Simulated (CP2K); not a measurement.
# C3H8AlN (SMILES [H]/N=[CH]\[AlH][CH2]C) at AM1

Aim: the vertical singlet–triplet gap of C3H8AlN at AM1, from 2 runs. 

The results are computed with CP2K 2026.2.

2 further runs of the same task are left out: 2 set aside as unsound or not needed.

### 1 Starting point

C3H8AlN: 13 atoms, total charge 0, spin state singlet. SMILES: `[H]/N=[CH]\[AlH][CH2]C`. Geometry: a rough force-field guess. This is one conformer, not always the lowest.

Bond lengths: C1–C2 1.463 Å, C2–Al3 2.004 Å, Al3–C4 1.961 Å, C4–N5 1.292 Å, C1–H6 1.145 Å, C1–H7 1.083 Å, C1–H8 1.160 Å, C2–H9 1.139 Å, C2–H10 1.115 Å, Al3–H11 1.611 Å, C4–H12 1.061 Å, N5–H13 1.064 Å. Some angles: C1–C2–Al3 110.5°, C2–Al3–C4 121.5°, Al3–C4–N5 121.6°, C1–C2–H9 107.9°, C1–C2–H10 111.0°, Al3–C2–H9 110.9°, Al3–C2–H10 110.0°, C2–C1–H6 111.9°, C2–C1–H7 113.8°, C2–C1–H8 109.7°.

### 2 A single-point energy at AM1

Input file molecule.inp:

```
&GLOBAL
 PROJECT molecule
 RUN_TYPE ENERGY
 PRINT_LEVEL MEDIUM
&END GLOBAL

&FORCE_EVAL
 METHOD QUICKSTEP
 &DFT
  CHARGE 0
  MULTIPLICITY 1
  &QS
   METHOD AM1
   EPS_DEFAULT 1.0E-10
   &SE
    &COULOMB
     CUTOFF [angstrom] 50
     RC_RANGE [angstrom] 0
    &END COULOMB
    &EXCHANGE
     CUTOFF [angstrom] 50
     RC_RANGE [angstrom] 0
    &END EXCHANGE
   &END SE
  &END QS
  &POISSON
   PERIODIC NONE
   POISSON_SOLVER ANALYTIC
  &END POISSON
  &SCF
   SCF_GUESS ATOMIC
   EPS_SCF 1.0E-06
   MAX_SCF 150
   ADDED_MOS 2
   &DIAGONALIZATION
    ALGORITHM STANDARD
   &END DIAGONALIZATION
   &MIXING
    METHOD DIRECT_P_MIXING
    ALPHA 0.4
   &END MIXING
  &END SCF
  &PRINT
   &MOMENTS
    PERIODIC F
    REFERENCE COM
    MAX_MOMENT 1
   &END MOMENTS
   &MO ON
    ENERGIES T
    OCCUPATION_NUMBERS T
    NDIGITS 6
    &EACH
     QS_SCF 0
    &END EACH
    ADD_LAST NUMERIC
   &END MO
   &HIRSHFELD OFF
   &END HIRSHFELD
  &END PRINT
 &END DFT
 &SUBSYS
  &CELL
   ABC [angstrom] 13 14.1 15.2
   PERIODIC NONE
  &END CELL
  &COORD
   SCALED T
   C    0.43248077   0.56462057   0.61365461
   C    0.54240385   0.54332270   0.60722697
   Al   0.57067308   0.46116667   0.50242434
   C    0.55975769   0.51062057   0.38222697
   N    0.52472692   0.59470567   0.36646382
   H    0.41477308   0.61430142   0.67128618
   H    0.38431923   0.50225177   0.61974671
   H    0.40683462   0.60829433   0.55281250
   H    0.56668846   0.50640780   0.67056250
   H    0.58871923   0.60976950   0.60315461
   H    0.61568077   0.35632270   0.51949671
   H    0.57099615   0.46340071   0.32871382
   H    0.50597308   0.64367730   0.41724013
  &END COORD
 &END SUBSYS
&END FORCE_EVAL
```

The run is started by

```console
OMP_NUM_THREADS=1 cp2k.psmp -i molecule.inp -o molecule.out
```

Log:

```text
CP2K| version string:                                       CP2K version 2026.2
[...]
 GLOBAL| Method name                                                        CP2K
[...]
 GLOBAL| Run type                                                         ENERGY
[...]
                             - Atoms:                                         13
[...]
                             - Spherical basis functions:                     28
[...]
 Number of electrons:                                                         28
[...]
     1 P_Mix/Diag. 0.40E+00    0.0     0.73194181       -19.5540273547 -1.96E+01
[...]
    17 DIIS/Diag.  0.33E-06    0.0     0.00000073       -27.5522224020 -1.30E-11
  *** SCF run converged in    17 steps ***
  Core-core repulsion energy [eV]:                           1808.40755617776654
  Core Hamiltonian energy [eV]:                             -1146.85733454440219
  Two-electron integral energy [eV]:                        -2822.56864303064276
  Electronic energy [eV]:                                   -2558.14165605972403
  Total energy [eV]:                                         -749.73409988195704
  Atomic reference energy [eV]:                               751.10083636329193
  Heat of formation [kcal/mol]:                                31.51769449856577
[...]
 SE_DIPOLE| Moment [Debye]          0.11651499       0.53067027      -1.53535168
 SE_DIPOLE| Derivative [a.u.]       0.00000000       0.00000000       0.00000000
 ENERGY| Total FORCE_EVAL ( QS ) energy [hartree]            -27.552222401997263
[...]
```

Run time: 0.2 s. Hardware: 1 thread of Arm Neoverse V2, shared host.

### 3 The triplet

Input file mol.inp:

```
&FORCE_EVAL
 METHOD QS
 &DFT
  CHARGE 0
  MULTIPLICITY 3
  SPIN_POLARIZED T
  &QS
   METHOD AM1
   EPS_DEFAULT 1.0E-10
   &SE
    &COULOMB
     CUTOFF [angstrom] 50
     RC_RANGE [angstrom] 0
    &END COULOMB
    &EXCHANGE
     CUTOFF [angstrom] 50
     RC_RANGE [angstrom] 0
    &END EXCHANGE
   &END SE
  &END QS
  &POISSON
   PERIODIC NONE
   POISSON_SOLVER ANALYTIC
  &END POISSON
  &SCF
   SCF_GUESS ATOMIC
   EPS_SCF 1.0E-06
   MAX_SCF 150
   ADDED_MOS 2
   &DIAGONALIZATION
    ALGORITHM STANDARD
   &END DIAGONALIZATION
   &MIXING
    METHOD DIRECT_P_MIXING
    ALPHA 0.4
   &END MIXING
  &END SCF
  &PRINT
   &MOMENTS
    PERIODIC F
    REFERENCE COM
    MAX_MOMENT 1
   &END MOMENTS
   &MO ON
    ENERGIES T
    OCCUPATION_NUMBERS T
    NDIGITS 6
    &EACH
     QS_SCF 0
    &END EACH
    ADD_LAST NUMERIC
   &END MO
   &HIRSHFELD OFF
   &END HIRSHFELD
  &END PRINT
 &END DFT
 &SUBSYS
  &CELL
   ABC [angstrom] 13 14.1 15.2
   PERIODIC NONE
  &END CELL
  &COORD
   SCALED T
   C    0.43248077   0.56462057   0.61365461
   C    0.54240385   0.54332270   0.60722697
   Al   0.57067308   0.46116667   0.50242434
   C    0.55975769   0.51062057   0.38222697
   N    0.52472692   0.59470567   0.36646382
   H    0.41477308   0.61430142   0.67128618
   H    0.38431923   0.50225177   0.61974671
   H    0.40683462   0.60829433   0.55281250
   H    0.56668846   0.50640780   0.67056250
   H    0.58871923   0.60976950   0.60315461
   H    0.61568077   0.35632270   0.51949671
   H    0.57099615   0.46340071   0.32871382
   H    0.50597308   0.64367730   0.41724013
  &END COORD
 &END SUBSYS
&END FORCE_EVAL

&GLOBAL
 PROJECT mol
 RUN_TYPE ENERGY
 PRINT_LEVEL MEDIUM
&END GLOBAL
```

The run is started by

```console
OMP_NUM_THREADS=1 cp2k.psmp -i mol.inp > mol.out 2>&1
```

Log:

```text
CP2K| version string:                                       CP2K version 2026.2
[...]
 GLOBAL| Method name                                                        CP2K
[...]
 GLOBAL| Run type                                                         ENERGY
[...]
                             - Atoms:                                         13
[...]
                             - Spherical basis functions:                     28
[...]
 Number of electrons:                                                         15
[...]
     1 P_Mix/Diag. 0.40E+00    0.0     0.38767196       -19.5540273547 -1.96E+01
[...]
    31 DIIS/Diag.  0.11E-06    0.0     0.00000062       -27.4852233968 -1.61E-12
  *** SCF run converged in    31 steps ***
  Core-core repulsion energy [eV]:                           1808.40755617776654
  Core Hamiltonian energy [eV]:                             -1145.50836567850433
  Two-electron integral energy [eV]:                        -2821.62030946529239
  Electronic energy [eV]:                                   -2556.31852041115053
  Total energy [eV]:                                         -747.91096423338388
  Atomic reference energy [eV]:                               751.10083636329193
  Heat of formation [kcal/mol]:                                73.56020465754716
[...]
 SE_DIPOLE| Moment [Debye]          0.50874583      -0.99332838       0.21152211
 SE_DIPOLE| Derivative [a.u.]       0.00000000       0.00000000       0.00000000
 ENERGY| Total FORCE_EVAL ( QS ) energy [hartree]            -27.485223396794744
[...]
```

It took 0.24 s on 1 thread of Arm Neoverse V2, shared host.

### 4 Results

Level: AM1.

| quantity | value |
| --- | --- |
| singlet: total energy | -27.55222 Eh |
| singlet: dipole moment | 1.63 D |
| singlet: HOMO energy | -9.28 eV |
| singlet: LUMO energy | -1.32 eV |
| singlet: HOMO–LUMO gap | 7.96 eV |
| singlet: heat of formation | 31.5 kcal/mol |
| triplet: total energy | -27.48522 Eh |
| triplet: dipole moment | 1.14 D |
| triplet: HOMO energy (highest over α and β) | -7.27 eV |
| triplet: LUMO energy (lowest over α and β) | -1.65 eV |
| triplet: heat of formation | 73.6 kcal/mol |
| vertical energy of the triplet above the singlet | 1.823 eV |

What this shows: At this shape the triplet lies 1.82 eV (42 kcal/mol) above the singlet.
